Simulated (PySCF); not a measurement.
# SnH2F2 (SMILES [F][SnH2][F]) at CCSD(T)/def2-SVP (core potential)

What is the energy change on altering one bond length of SnH2F2 at CCSD(T)/def2-SVP (core potential)? Input form: a Python script.

Program for the calculation: PySCF 2.14.0.

2 further runs of the same task are left out: 2 set aside as unsound or not needed.

## Step 1: The molecule

SnH2F2 has 5 atoms, charge 0, and is taken as a singlet. As SMILES, `[F][SnH2][F]`. The shape is that of a PBE0-D4/def2-TZVP optimisation.

Bond lengths: F1–Sn2 1.909 Å, Sn2–F3 1.909 Å, Sn2–H4 1.692 Å, Sn2–H5 1.692 Å. Angles: F1–Sn2–F3 103.3°, F1–Sn2–H4 107.1°, F1–Sn2–H5 107.1°, F3–Sn2–H4 107.1°, F3–Sn2–H5 107.1°, H4–Sn2–H5 123.6°.

## Step 2: The energy at CCSD(T)/def2-SVP (core potential)

The input, calc.py:

```python
from pyscf import gto, scf, cc

mol = gto.M(
    atom='''
F       -0.343500      -0.356300       1.741400
Sn       0.128900      -0.073200      -0.086200
F       -1.231200       1.110700      -0.712400
H       -0.087400      -1.547100      -0.889100
H        1.583200       0.792100      -0.095000
''',
    charge=0,
    verbose=3,
    basis='def2-svp',
    ecp={'Sn': 'def2-svp'},
    max_memory=1860,
)

myscf = scf.RHF(mol)
myscf.conv_tol = 1e-10
myscf.kernel()
if not myscf.converged:
    myscf = myscf.newton().run(myscf.mo_coeff, myscf.mo_occ)

mycc = cc.CCSD(myscf, frozen=6)
mycc.kernel()
e_t = mycc.ccsd_t()
e_final = mycc.e_tot + e_t
print('E(%s) = %.9f' % ('CCSD(T)', e_final))
```

Started as:

```console
OMP_NUM_THREADS=1 python calc.py
```

Output:

```text
converged SCF energy = -413.256444855478
E(CCSD) = -413.7628743993334  E_corr = -0.5064295438554298
CCSD(T) correction = -0.00830201756071168
E(CCSD(T)) = -413.771176417
```

It took 14 s on 1 thread of Arm Neoverse V1, shared host; peak memory 0.23 GiB.

## Step 3: The distorted shape

The input, geometry.xyz:

```xyz
5

F      0.064548    -0.711486     1.929268
Sn     0.536948    -0.428386     0.101668
F     -1.231200     1.110700    -0.712400
H      0.320648    -1.902286    -0.701232
H      1.991248     0.436914     0.092868
```

The input, input.py:

```python
from pyscf import gto, scf, cc

molecule = gto.M(
    atom='geometry.xyz',
    basis='def2-svp',
    spin=0,
    max_memory=1860,
    verbose=3,
    ecp={'Sn': 'def2-svp'},
)

hf = scf.RHF(molecule)
hf.conv_tol = 1e-10
hf.kernel()
if not hf.converged:
    hf = hf.newton().run(hf.mo_coeff, hf.mo_occ)

mycc = cc.CCSD(hf, frozen=6)
mycc.kernel()
e_t = mycc.ccsd_t()
e_tot = mycc.e_tot + e_t
print(f'total energy: {e_tot:.8f} hartree')
```

Started as:

```console
OMP_NUM_THREADS=1 python input.py
```

Output:

```text
converged SCF energy = -413.181298971636
E(CCSD) = -413.6962736142577  E_corr = -0.5149746426212771
CCSD(T) correction = -0.0104172505431548
total energy: -413.70669086 hartree
```

It took 16 s on 1 thread of Arm Neoverse V1, shared host; peak memory 0.23 GiB.

## Step 4: Outcome

At CCSD(T)/def2-SVP (core potential), 6 core orbitals frozen:

```
                                                          quantity          value
                                         first shape: total energy  -413.77118 Eh
                 first shape: dipole moment (Hartree–Fock density)         3.94 D
                  first shape: HOMO energy (Hartree–Fock orbitals)      -13.36 eV
                  first shape: LUMO energy (Hartree–Fock orbitals)        2.53 eV
                first shape: HOMO–LUMO gap (Hartree–Fock orbitals)       15.89 eV
          first shape: correlation energy (6 core orbitals frozen)     -514.7 mEh
                                       first shape: (T) correction      -8.30 mEh
                                        first shape: T1 diagnostic          0.012
                                     distorted shape: total energy  -413.70669 Eh
             distorted shape: dipole moment (Hartree–Fock density)         6.15 D
              distorted shape: HOMO energy (Hartree–Fock orbitals)      -13.06 eV
              distorted shape: LUMO energy (Hartree–Fock orbitals)        0.68 eV
            distorted shape: HOMO–LUMO gap (Hartree–Fock orbitals)       13.73 eV
      distorted shape: correlation energy (6 core orbitals frozen)     -525.4 mEh
                                   distorted shape: (T) correction     -10.42 mEh
                                    distorted shape: T1 diagnostic          0.019
energy change with the Sn2–F3 bond stretched from 1.909 to 2.481 Å       1.755 eV
```

**Reading.** With the Sn2–F3 bond stretched from 1.909 to 2.481 Å the energy rises by 1.75 eV (40 kcal/mol). The first shape isn't relaxed at this level, so the change isn't measured from a minimum. The triples (first shape) make up 1.6 % of the correlation energy. The triples (distorted shape) make up 2.0 % of the correlation energy.
